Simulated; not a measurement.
# C₂H₆O₂SSi, SMILES COC(=O)S[SiH3]: a comparison of dispersion corrections

Program: the DFT code, driven from Python.

Typed at the interpreter:
```pycon
>>> import dft as az
>>> from ase import Atoms
>>> atoms = Atoms(["C", "O", "C", "O", "S", "Si", "H", "H", "H", "H", "H", "H"], positions=[
...     (-2.5662, 0.1075, -0.5028),
...     (-1.624, 0.1737, 0.5672),
...     (-0.3228, 0.0427, 0.1799),
...     (0.024, -0.1185, -0.9827),
...     (0.819, 0.1263, 1.5056),
...     (2.6964, -0.1127, 0.5317),
...     (-3.568, 0.2234, -0.0797),
...     (-2.3958, 0.9207, -1.2153),
...     (-2.5123, -0.8649, -1.0023),
...     (3.7653, -0.0596, 1.5617),
...     (2.7627, -1.4367, -0.1363),
...     (2.9219, 0.9981, -0.4269),
... ])
>>> molecule = az.Crystal.molecule_from_ase(atoms)
>>> calculation = molecule.calculation().basis(gaussian="def2-SVP")
>>> for name in ["b3lyp", "pbe"]:
...     for correction in ("d3bj", "d4"):
...         data = calculation.functional(name, dispersion=correction).run(threads=1, pin="off").report
...         print(f"{name:8s} {correction:5s} total {data['free_energy_ev']:.5f} eV, of which dispersion {1000 * data['dispersion']['energy']['ev']:.2f} meV")
...
b3lyp    d3bj  total -24970.26277 eV, of which dispersion -504.03 meV
b3lyp    d4    total -24970.22426 eV, of which dispersion -465.53 meV
pbe      d3bj  total -24953.26864 eV, of which dispersion -281.74 meV
pbe      d4    total -24953.27568 eV, of which dispersion -288.78 meV
```

The settings weren't tested for convergence. The geometry is a force-field or estimated start, not a minimum of this method, and the basis set is short of its limit. D4 holds the three-body term, and d3bj doesn't. b3lyp holds the VWN-RPA fit, as in Gaussian; the form of ORCA and Turbomole is b3lyp5. Hardware and time: 18 s on 1 thread of Arm Neoverse V2 (shared host), peak memory 0.33 GiB.

(Lines on the test bed's own set-up are left out of the output.)
